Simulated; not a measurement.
**Nb3P: a trial structure relaxed**

Aim: relax Nb3P from this start, BiF3 (D0_3) type (Fm-3m, No. 225), and see where it ends.

Method: DFT PBE, scalar-relativistic, plane waves, PAW.

**1. The system as given**

Symmetry: Fm-3m, No. 225, cubic system. Conventional cell: a = 6.584 Å, b = 6.584 Å, c = 6.584 Å, α = 90.00°, β = 90.00°, γ = 90.00°. Nb (site symmetry m-3m) is surrounded by 8 Nb at 2.85 Å. Nb (site symmetry -43m) has 4 Nb at 2.85 Å and 4 P at 2.85 Å as nearest neighbours. Around P (site symmetry m-3m) lie 8 Nb at 2.85 Å.

Structure file:

```cif
data_structure
_symmetry_space_group_name_H-M 'Fm-3m'
_symmetry_Int_Tables_number 225
_cell_length_a 6.5835
_cell_length_b 6.5835
_cell_length_c 6.5835
_cell_angle_alpha 90.000
_cell_angle_beta 90.000
_cell_angle_gamma 90.000
_cell_volume 285.35
loop_
_atom_site_label
_atom_site_type_symbol
_atom_site_symmetry_multiplicity
_atom_site_Wyckoff_symbol
_atom_site_fract_x
_atom_site_fract_y
_atom_site_fract_z
_atom_site_occupancy
Nb1 Nb 4 b 0.50000 0.00000 0.00000 1
Nb2 Nb 8 c 0.25000 0.75000 0.75000 1
P1 P 4 a 0.00000 0.00000 0.00000 1
```

**2. A first look at the start**

Input file input.yaml:

```yaml
crystal:
  lattice:
    - [0.0, 3.291752689, 3.291752689]
    - [3.291752689, 0.0, 3.291752689]
    - [3.291752689, 3.291752689, 0.0]
  atoms:
    - { symbol: Nb, position: [0.5, 0.5, 0.5] }
    - { symbol: Nb, position: [0.25, 0.25, 0.25] }
    - { symbol: Nb, position: [0.75, 0.75, 0.75] }
    - { symbol: P, position: [0.0, 0.0, 0.0] }
basis:
  ecutwfc: 420
kpoints:
  mp_grid: { grid: [6, 6, 6] }
hamiltonian:
  xc: pbe
scf:
  occupations: { method: gaussian, width: 0.1 }
  lower_state_search: "off"
output:
  forces: true
  stress: true
  eigenvalues: true
```

Started as:

```bash
> dft run input.yaml --threads 1 --pin off --max-ram 2560MiB --backend cpu --events-out ev --progress --plain --runs-dir out
```

Output, shortened:

```text
[...]
SCF converged after 6 iterations
Free energy (F): -14412.699645 eV
[...]
E sigma→0 (E₀):  -14412.691667 eV
Entropy (-TS):   -0.015957 eV (-3.989 meV/atom)
Fermi energy:    16.126545 eV
[...]
--- Forces (eV/Å), atoms counted from 1 ---
  atom   1  Nb     0.00000000    -0.00000000     0.00000000
  atom   2  Nb     0.00000000    -0.00000000     0.00000000
  atom   3  Nb     0.00000000     0.00000000    -0.00000000
  atom   4  P     -0.00000000     0.00000000     0.00000000
[...]
--- Stress (GPa, compression-positive) ---
      -12.328590      -0.000000      -0.000000
        0.000000     -12.328590       0.000000
        0.000000       0.000000     -12.328590
  P = ⅓ Tr σ = -12.3286 GPa (-123.286 kbar)
--- Band table (eV; the first three rows and the last of 16) ---
  k-point 0: bands = ["-38.7894", "-38.6697", "-38.3378", "-14.9653", "-14.9653", "-14.9653", "-14.9122", "-14.9122", "-14.9122", "-14.2771", "-14.2771", "-14.2771", "4.5569", "11.7208", "11.7208", "11.7208", "12.7204", "12.7204", "14.7358", "15.1972", "15.1972", "15.1972", "18.1329", [...]
[...]
```

Run time: 3 s. Hardware: 1 thread of Intel Xeon Platinum 8259CL at 2.50GHz (Skylake/Cascade Lake), shared host; peak memory 0.39 GiB.

From the probe: pressure -12.3 GPa, largest force 0.00 eV/Å, gap on this mesh none (metal). With stress or forces this large, a rough relaxation on a coarse mesh goes ahead of the careful one.

**3. A loose first relaxation**

Changes to input.yaml since step 2:

```diff
@@ -13,3 +13,3 @@
 kpoints:
-  mp_grid: { grid: [6, 6, 6] }
+  mp_grid: { grid: [4, 4, 4] }
 hamiltonian:
@@ -23 +23,6 @@
   eigenvalues: true
+relax:
+  adjacent_minimum: "off"
+  f_tol: 0.04
+  max_steps: 70
+  cell: { stress_tol: 0.4 }
```

Started as:

```bash
> dft run input.yaml --threads 1 --pin off --max-ram 2560MiB --backend cpu --events-out ev --progress --plain --runs-dir out
```

Output:

```text
Warning: RAYON_NUM_THREADS=1 ignored (pool sized by the plan → 1); use --threads N
Engine: dft, x86_64-unknown-linux-gnu
Pseudopotentials: kind: paw
Pseudopotential: Nb, paw, valence charge 13, recommended cutoff 420 eV (normal), Nb.paw
Pseudopotential: P, paw, valence charge 5, recommended cutoff 420 eV (normal), P.paw
Functional definition: PBE
  parameter kappa = 0.804
  parameter beta = 0.06672455060314922
  exchange = pbe_x(kappa = kappa, mu = beta*pi^2/3)
  correlation = pbe_c(beta = beta)
Crystal: 4 atoms, lattice volume = 71.336 Å³
Basis set: ecut = 420 eV, 1411 PW (Γ), exchange–correlation on 64×64×64 points (8 copies of the dense FFT grid, shifted against one another)
Bands: 27, of which v1, the nominal top of the filled ones, is band 22 counted from 1 (21 counted from 0)
Symmetry: 48 space group operations
Space group: Fm-3m (ITA 225), of the structure as read, at distance tolerance 4.1e-5 Å
k-points: 8 of 64
Non-local potential: Nb, projectors of the file, l = 0: 3, l = 1: 2, l = 2: 2, l = 3: 1
Non-local potential: P, projectors of the file, l = 0: 2, l = 1: 2, l = 2: 2
PAW form: soft (Blöchl's): semilocal exchange-correlation on the pseudo side does not see the compensation charge
PAW one-centre angular grid: Nb, 590 points (default); XC on 64 Gauss nodes
PAW one-centre angular grid: P, 110 points (default); XC on 64 Gauss nodes
Initial density: superposition of atomic densities (neutral atoms: chi_scale 0, normalization atom), corrected by the library's trained network
Initial wavefunctions: pseudopotential atomic-orbital guess
Functional: x = pbe(κ = 0.804, μ = 0.2195149727645171), c = pbe(β = 0.06672455060314922)
SCF iter   1: F=—  HF=-14412.718837 eV  |F-HF|=—  |Δ(HF+E_count)|=         —  Δρ=5.89e-3  dr2=3.34e-2  ethr=1.77e-3  ⟨swp⟩=5.1  Hψ=903  notcnv=0
preconditioner: auto → none  [insulator: Δε(μ)=0.142 eV  Ē_g=4.704 eV  σ=0.100 eV  W_gap=0.59  n_scr=14 (ndim 8)  ℏωp=19.7 eV  f_vac=0.000  D(μ)=6.33/eV (n_scr^D=64)  ε∞_Penn≈18.5]
SCF iter   2: F=—  HF=-14412.715537 eV  |F-HF|=—  |Δ(HF+E_count)|=   3.30e-3  Δρ=2.23e-3  dr2=1.03e-3  ethr=7.59e-5  ⟨swp⟩=1.1  Hψ=281  notcnv=0
SCF iter   3: F=—  HF=-14412.715903 eV  |F-HF|=—  |Δ(HF+E_count)|=   3.66e-4  Δρ=8.94e-4  dr2=1.61e-4  ethr=2.34e-6  ⟨swp⟩=1.9  Hψ=244  notcnv=0
SCF iter   4: F=—  HF=-14412.716001 eV  |F-HF|=—  |Δ(HF+E_count)|=   9.71e-5  Δρ=1.26e-4  dr2=1.97e-5  ethr=3.66e-7  ⟨swp⟩=2.0  Hψ=276  notcnv=0
SCF iter   5: F=—  HF=-14412.715994 eV  |F-HF|=—  |Δ(HF+E_count)|=   6.52e-6  Δρ=2.07e-5  dr2=3.61e-7  ethr=4.48e-8  ⟨swp⟩=2.0  Hψ=286  notcnv=0
SCF iter   6: F=-14412.715994 eV  HF=-14412.715994 eV  |F-HF|=3.02e-9  |Δ(HF+E_count)|=   7.69e-9  Δρ=4.08e-6  dr2=6.86e-9  ethr=2.27e-10  ⟨swp⟩=6.4  Hψ=809  notcnv=0
SCF 1 converged in 6 iterations: F = -14412.715994 eV  dr2 = 6.86e-9
relax step   1: F+E_penalty+E_count = -14412.71599400 eV  Δ(F+E_penalty+E_count) = +0.000e0 eV  max|allowed force component| = 4.857e-17 eV/Å  Δτ_max = 0.0000 Å  P = -13.703 GPa  Ω = 71.336 Å³  (6 SCF iters, dr2 threshold 1.00e-7 eV, accepted)
Crystal: 4 atoms, lattice volume = 61.404 Å³
Basis set: ecut = 420 eV, 1243 PW (Γ), exchange–correlation on 64×64×64 points (8 copies of the dense FFT grid, shifted against one another)
Initial density: handed on by an earlier stage of this run
Initial wavefunctions: those handed on with the density
iter 1 solved again at ethr=3.71e-5 eV; its pass at ethr=3.10e-3 eV (dr2=1.63e-2 eV) is discarded
SCF iter   1: F=—  HF=-14412.904122 eV  |F-HF|=—  |Δ(HF+E_count)|=         —  Δρ=5.75e-3  dr2=1.62e-2  ethr=3.71e-5  ⟨swp⟩=1.6  Hψ=1190  notcnv=0
preconditioner: auto → none  [insulator: Δε(μ)=0.109 eV  Ē_g=5.364 eV  σ=0.100 eV  W_gap=0.56  n_scr=14 (ndim 8)  ℏωp=21.2 eV  f_vac=0.000  D(μ)=5.19/eV (n_scr^D=58)  ε∞_Penn≈16.6]
SCF iter   2: F=—  HF=-14412.904963 eV  |F-HF|=—  |Δ(HF+E_count)|=   8.41e-4  Δρ=2.51e-3  dr2=1.28e-3  ethr=3.68e-5  ⟨swp⟩=2.0  Hψ=250  notcnv=0
SCF iter   3: F=—  HF=-14412.905897 eV  |F-HF|=—  |Δ(HF+E_count)|=   9.34e-4  Δρ=8.22e-4  dr2=2.87e-4  ethr=2.92e-6  ⟨swp⟩=2.5  Hψ=341  notcnv=0
SCF iter   4: F=—  HF=-14412.905960 eV  |F-HF|=—  |Δ(HF+E_count)|=   6.27e-5  Δρ=6.32e-5  dr2=9.06e-7  ethr=6.53e-7  ⟨swp⟩=2.0  Hψ=254  notcnv=0
iter 5 did not close the SCF: its close was put off for the readings that it lacked (scf_convergence_deferred on its scf_iter line)
SCF iter   5: F=-14412.905960 eV  HF=-14412.905960 eV  |F-HF|=1.69e-9  |Δ(HF+E_count)|=   5.03e-7  Δρ=1.62e-5  dr2=5.65e-8  ethr=2.06e-9  ⟨swp⟩=3.0  Hψ=407  notcnv=0
SCF iter   6: F=-14412.905960 eV  HF=-14412.905960 eV  |F-HF|=4.84e-9  |Δ(HF+E_count)|=   1.19e-8  Δρ=2.51e-6  dr2=5.91e-9  ethr=1.28e-10  ⟨swp⟩=2.4  Hψ=751  notcnv=0
the search or the solves at the SCF's close seem to have found levels that the self-consistency loop had missed (the run counts 1). By its estimate they hold under 1e-12 electrons; where the run keeps them, the occupations were computed again with them
SCF 2 converged in 6 iterations: F = -14412.905960 eV  dr2 = 5.91e-9
relax step   2: F+E_penalty+E_count = -14412.90596042 eV  Δ(F+E_penalty+E_count) = -1.900e-1 eV  max|allowed force component| = 5.551e-17 eV/Å  Δτ_max = 0.0000 Å  P = +10.953 GPa  Ω = 61.404 Å³  energy of the carried Pulay correction = +1.692e-3 eV  (6 SCF iters, dr2 threshold 4.00e-7 eV, accepted)
Crystal: 4 atoms, lattice volume = 65.452 Å³
iter 1 solved again at ethr=3.94e-6 eV; its pass at ethr=3.10e-3 eV (dr2=1.73e-3 eV) is discarded
SCF iter   1: F=—  HF=-14413.014703 eV  |F-HF|=—  |Δ(HF+E_count)|=         —  Δρ=2.41e-3  dr2=1.67e-3  ethr=3.94e-6  ⟨swp⟩=2.2  Hψ=1303  notcnv=0
preconditioner: auto → Kerker (q_TF=auto, 2.554 Å⁻¹)  [metal: Δε(μ)=0.068 eV  Ē_g=5.075 eV  σ=0.100 eV  W_gap=0.35  n_scr=14 (ndim 8)  ℏωp=20.5 eV  f_vac=0.000  D(μ)=5.79/eV (n_scr^D=64)]
SCF iter   2: F=—  HF=-14413.015209 eV  |F-HF|=—  |Δ(HF+E_count)|=   5.06e-4  Δρ=1.41e-3  dr2=5.46e-4  ethr=3.79e-6  ⟨swp⟩=1.1  Hψ=217  notcnv=0
SCF iter   3: F=—  HF=-14413.015436 eV  |F-HF|=—  |Δ(HF+E_count)|=   2.28e-4  Δρ=1.58e-4  dr2=9.38e-6  ethr=1.24e-6  ⟨swp⟩=2.9  Hψ=376  notcnv=0
SCF iter   4: F=—  HF=-14413.015433 eV  |F-HF|=—  |Δ(HF+E_count)|=   3.13e-6  Δρ=2.44e-5  dr2=5.63e-7  ethr=2.13e-8  ⟨swp⟩=2.6  Hψ=356  notcnv=0
iter 5 did not close the SCF: its close was put off for the readings that it lacked (scf_convergence_deferred on its scf_iter line)
SCF iter   5: F=-14413.015433 eV  HF=-14413.015433 eV  |F-HF|=2.40e-10  |Δ(HF+E_count)|=   7.44e-8  Δρ=4.10e-6  dr2=7.78e-9  ethr=1.28e-9  ⟨swp⟩=2.0  Hψ=282  notcnv=0
SCF iter   6: F=-14413.015433 eV  HF=-14413.015433 eV  |F-HF|=3.18e-10  |Δ(HF+E_count)|=   1.57e-9  Δρ=8.49e-7  dr2=5.87e-10  ethr=1.77e-11  ⟨swp⟩=1.4  Hψ=583  notcnv=0
SCF 3 converged in 6 iterations: F = -14413.015433 eV  dr2 = 5.87e-10
relax step   3: F+E_penalty+E_count = -14413.01543305 eV  Δ(F+E_penalty+E_count) = -1.095e-1 eV  max|allowed force component| = 2.012e-16 eV/Å  Δτ_max = 0.0000 Å  P = -1.559 GPa  Ω = 65.452 Å³  energy of the carried Pulay correction = +9.726e-4 eV  (6 SCF iters, dr2 threshold 4.00e-7 eV, accepted)
Crystal: 4 atoms, lattice volume = 64.882 Å³
iter 1 solved again at ethr=8.10e-8 eV; its pass at ethr=3.10e-3 eV (dr2=3.56e-5 eV) is discarded
SCF iter   1: F=—  HF=-14413.018373 eV  |F-HF|=—  |Δ(HF+E_count)|=         —  Δρ=3.25e-4  dr2=3.61e-5  ethr=8.10e-8  ⟨swp⟩=3.8  Hψ=1270  notcnv=0
preconditioner: auto → Kerker (q_TF=auto, 2.557 Å⁻¹)  [metal: Δε(μ)=0.070 eV  Ē_g=5.111 eV  σ=0.100 eV  W_gap=0.36  n_scr=14 (ndim 8)  ℏωp=20.6 eV  f_vac=0.000  D(μ)=5.75/eV (n_scr^D=64)]
SCF iter   2: F=—  HF=-14413.018379 eV  |F-HF|=—  |Δ(HF+E_count)|=   6.01e-6  Δρ=1.89e-4  dr2=1.04e-5  ethr=8.10e-8  ⟨swp⟩=1.1  Hψ=217  notcnv=0
iter 3 did not close the SCF: its close was put off for the readings that it lacked (scf_convergence_deferred on its scf_iter line)
SCF iter   3: F=-14413.018383 eV  HF=-14413.018383 eV  |F-HF|=2.53e-8  |Δ(HF+E_count)|=   3.84e-6  Δρ=2.50e-5  dr2=2.32e-7  ethr=2.37e-8  ⟨swp⟩=2.6  Hψ=343  notcnv=0
iter 4 did not close the SCF: its close was put off for the readings that it lacked (scf_convergence_deferred on its scf_iter line)
SCF iter   4: F=-14413.018383 eV  HF=-14413.018383 eV  |F-HF|=9.60e-9  |Δ(HF+E_count)|=   7.20e-8  Δρ=4.68e-6  dr2=1.77e-8  ethr=5.27e-10  ⟨swp⟩=2.4  Hψ=310  notcnv=0
iter 5 did not close the SCF: its close was put off for the readings that it lacked (scf_convergence_deferred on its scf_iter line)
SCF iter   5: F=-14413.018383 eV  HF=-14413.018383 eV  |F-HF|=2.55e-11  |Δ(HF+E_count)|=   1.51e-9  Δρ=5.71e-7  dr2=1.90e-10  ethr=4.02e-11  ⟨swp⟩=2.0  Hψ=283  notcnv=0
SCF iter   6: F=-14413.018383 eV  HF=-14413.018383 eV  |F-HF|=1.09e-11  |Δ(HF+E_count)|=  1.46e-11  Δρ=1.28e-7  dr2=1.47e-11  ethr=1.00e-12  ⟨swp⟩=1.0  Hψ=518  notcnv=0
SCF 4 converged in 6 iterations: F = -14413.018383 eV  dr2 = 1.47e-11
relax step   4: F+E_penalty+E_count = -14413.01838331 eV  Δ(F+E_penalty+E_count) = -2.950e-3 eV  max|allowed force component| = 1.156e-16 eV/Å  Δτ_max = 0.0000 Å  P = -0.033 GPa  Ω = 64.882 Å³  energy of the carried Pulay correction = +1.071e-3 eV  (6 SCF iters, dr2 threshold 4.00e-7 eV, accepted)
Initial wavefunctions: pseudopotential atomic-orbital guess (no wavefunctions were taken with the density)
iter 1 solved again at ethr=8.05e-9 eV; its pass at ethr=3.10e-3 eV (dr2=3.54e-6 eV) is discarded
SCF iter   1: F=—  HF=-14413.017451 eV  |F-HF|=—  |Δ(HF+E_count)|=         —  Δρ=1.35e-4  dr2=1.48e-6  ethr=8.05e-9  ⟨swp⟩=3.5  Hψ=1556  notcnv=0
preconditioner: auto → Kerker (q_TF=auto, 2.557 Å⁻¹)  [metal: Δε(μ)=0.071 eV  Ē_g=5.111 eV  σ=0.100 eV  W_gap=0.36  n_scr=14 (ndim 8)  ℏωp=20.6 eV  f_vac=0.000  D(μ)=5.74/eV (n_scr^D=64)]
SCF iter   2: F=—  HF=-14413.017449 eV  |F-HF|=—  |Δ(HF+E_count)|=   1.01e-6  Δρ=7.08e-5  dr2=3.88e-7  ethr=3.36e-9  ⟨swp⟩=1.0  Hψ=216  notcnv=0
iter 3 did not close the SCF: its close was put off for the readings that it lacked (scf_convergence_deferred on its scf_iter line)
SCF iter   3: F=-14413.017450 eV  HF=-14413.017450 eV  |F-HF|=1.65e-9  |Δ(HF+E_count)|=   5.02e-7  Δρ=3.06e-6  dr2=1.14e-9  ethr=8.83e-10  ⟨swp⟩=2.1  Hψ=377  notcnv=0
iter 4 did not close the SCF: its close was put off for the readings that it lacked (scf_convergence_deferred on its scf_iter line)
SCF iter   4: F=-14413.017450 eV  HF=-14413.017450 eV  |F-HF|=1.82e-11  |Δ(HF+E_count)|=   1.82e-9  Δρ=6.83e-7  dr2=1.27e-10  ethr=2.60e-12  ⟨swp⟩=2.9  Hψ=404  notcnv=0
iter 5 did not close the SCF: its close was put off for the readings that it lacked (scf_convergence_deferred on its scf_iter line)
SCF iter   5: F=-14413.017450 eV  HF=-14413.017450 eV  |F-HF|=0.00e0  |Δ(HF+E_count)|=  2.18e-11  Δρ=8.22e-8  dr2=3.10e-12  ethr=1.00e-12  ⟨swp⟩=1.0  Hψ=216  notcnv=0
SCF iter   6: F=-14413.017450 eV  HF=-14413.017450 eV  |F-HF|=0.00e0  |Δ(HF+E_count)|=  1.82e-12  Δρ=2.11e-8  dr2=1.43e-13  ethr=1.00e-12  ⟨swp⟩=1.0  Hψ=464  notcnv=0
SCF 5 converged in 6 iterations: F = -14413.017450 eV  dr2 = 1.43e-13
relax step   5: F+E_penalty+E_count = -14413.01745000 eV  Δ(F+E_penalty+E_count) = +9.333e-4 eV  max|allowed force component| = 1.596e-16 eV/Å  Δτ_max = 0.0000 Å  P = -0.039 GPa  Ω = 64.882 Å³  stress off target by 3.92e-2 GPa  SCF on the basis re-selected at this cell (its energy is not comparable with the rows above)  (6 SCF iters)
basis re-selected at this cell: Δ(F+E_penalty+E_count) = +9.333e-4 eV, ΔP = -0.007 GPa vs the last step (what re-selecting the basis moved, of the pressure what is left beyond the Pulay correction that the steps carried, after the strain that the cell walked since its last selection, with what the two solves' SCF thresholds leave and, on support functions, any second-order correction that the steps lacked; it is no measure of the basis error at this ecutwfc). This SCF's stress stands 3.92e-2 GPa from its target on what of the cell is left free (relax.cell.stress_tol is 4.00e-1 GPa) and its largest allowed force component is 1.60e-16 eV/Å (relax.f_tol is 4.00e-2 eV/Å): within both
SCF converged after 6 iterations
Free energy (F): -14413.017450 eV
Harris-Foulkes:  -14413.017450 eV  (|F-HF|=0.00e0)
Internal energy: -14412.988726 eV  (E = F + TS)
E sigma→0 (E₀):  -14413.003088 eV
Entropy (-TS):   -0.028724 eV (-7.181 meV/atom)
Fermi energy:    18.003048 eV
--- Per-component energies (eV) ---
  E_band       = -160.346600
  E_kinetic    = 1262.988957
  E_local      = -2243.547487  (includes V_loc(G=0)·N_el)
  E_nonlocal   = 394.798572
  E_hartree    = 730.244849
  E_xc         = -590.864252
  E_vxc        = -703.594586  (∫ρ·V_xc dr)
  E_paw        = -9790.555825  (= ΣΔE_a)
  E_vpaw       = -331.481774  (= ΣTr[D̂ρ^β])
  E_aug_tail   = 0.000026  (compensation charges beyond the density's cutoff)
  E_ewald      = -4176.053567
  E_smearing   = -0.028724  (= −TS)
  E_closure    = -0.000000  (closes the sum)
  Σ components = -14413.017450   (vs F -14413.017450, Δ=0.00e0)
--- Forces (eV/Å), atoms counted from 1 ---
  atom   1  Nb     0.00000000     0.00000000    -0.00000000
  atom   2  Nb    -0.00000000    -0.00000000     0.00000000
  atom   3  Nb     0.00000000     0.00000000    -0.00000000
  atom   4  P      0.00000000    -0.00000000    -0.00000000
  max |Σ_I F_I| component: 6.48e-17 eV/Å
--- Stress (GPa, compression-positive) ---
       -0.039204       0.000000       0.000000
        0.000000      -0.039204      -0.000000
        0.000000       0.000000      -0.039204
  P = ⅓ Tr σ = -0.0392 GPa (-0.392 kbar)
--- Band table (eV; the first three rows and the last of 8) ---
  k-point 0: bands = ["-36.7875", "-36.5834", "-36.2384", "-13.0445", "-13.0445", "-13.0445", "-12.9454", "-12.9454", "-12.9454", "-12.1617", "-12.1617", "-12.1617", "5.9802", "13.1611", "13.1611", "13.1611", "14.0744", "14.0744", "17.0349", "17.0349", "17.0349", "17.1307", "20.1915", "20.1915", "20.1915", "21.4152", "21.4152"]
  k-point 1: bands = ["-36.7411", "-36.5972", "-36.2732", "-13.1853", "-13.1645", "-13.1645", "-12.8494", "-12.8494", "-12.7317", "-12.2456", "-12.1360", "-12.1360", "6.3778", "12.5380", "12.9452", "12.9452", "15.2274", "15.2274", "16.2451", "16.7862", "16.7862", "18.6088", "18.9357", "18.9357", "19.2722", "20.9211", "20.9211"]
  k-point 2: bands = ["-36.6686", "-36.6306", "-36.3145", "-13.2315", "-13.2315", "-13.1477", "-12.8082", "-12.8082", "-12.8015", "-12.2227", "-12.1084", "-12.1084", "6.7777", "12.2035", "12.9977", "12.9977", "16.0263", "16.0796", "16.0796", "17.0483", "17.0483", "17.9875", "17.9875", "17.9938", "19.8690", "19.8690", "20.0505"]
  k-point 7: bands = ["-36.6301", "-36.6301", "-36.3548", "-13.4684", "-13.1593", "-13.1593", "-12.9993", "-12.6008", "-12.5972", "-12.1941", "-12.1941", "-12.0830", "6.8040", "12.7907", "12.7907", "13.7497", "15.2300", "16.0074", "16.0074", "16.4921", "17.4332", "17.4332", "17.6413", "18.8712", "19.7224", "19.7913", "19.7913"]
--- Relaxed structure (4 steps of the walk, 4 accepted, 1 SCFs on fresh bases) ---
  F+E_penalty+E_count = -14413.01745000 eV   max|allowed force component| = 1.596e-16 eV/Å   (the final SCF, on the basis selected at the relaxed cell)
  cell:  # Å, volume = 64.8822 Å³
    - [-1.2276661992103088e-33, 3.1893233956783322, 3.1893233956783322]
    - [3.1893233956783322, -4.585834829260753e-34, 3.1893233956783322]
    - [3.1893233956783322, 3.1893233956783322, -6.623983642764266e-34]
  atoms:
    - { symbol: Nb, position: [0.5, 0.5, 0.5] }
    - { symbol: Nb, position: [0.25, 0.25, 0.25] }
    - { symbol: Nb, position: [0.7500000000000001, 0.7500000000000001, 0.7500000000000001] }
    - { symbol: P, position: [-1.5144875792980189e-33, 2.1238669716133556e-33, 9.898415572918127e-34] }
```

Wall time 9.3 s (1 thread of Intel Xeon Platinum 8259CL at 2.50GHz (Skylake/Cascade Lake), shared host); peak memory 0.39 GiB.

Step by step:

```csv
step,energy from step 1 (eV/cell),largest force component (eV/Å),pressure (GPa),volume (Å³)
1,0.0000,0.0000,-13.70,71.34
2,-0.1900,0.0000,10.95,61.40
3,-0.2994,0.0000,-1.56,65.45
4,-0.3024,0.0000,-0.03,64.88
5,-0.3015,0.0000,-0.04,64.88
```

Step 1 is the start. Step 5 repeats the geometry before it on a plane-wave basis chosen anew for that cell, so its energy need not be comparable with the rows above.

Lengths and angles in the start's conventional setting:

|  | before | after | change |
| --- | --- | --- | --- |
| a (Å) | 6.584 | 6.379 | -3.1 % |
| b (Å) | 6.584 | 6.379 | -3.1 % |
| c (Å) | 6.584 | 6.379 | -3.1 % |
| volume (Å³/atom) | 17.83 | 16.22 | -9.0 % |
| shortest distance (Å) | 2.851 | 2.762 | -3.1 % |
| space group (0.01 Å) | Fm-3m | Fm-3m | same |

The run keeps the 48 symmetry operations of the start, so it could not have lowered the symmetry.

[end of part 1 of 2]
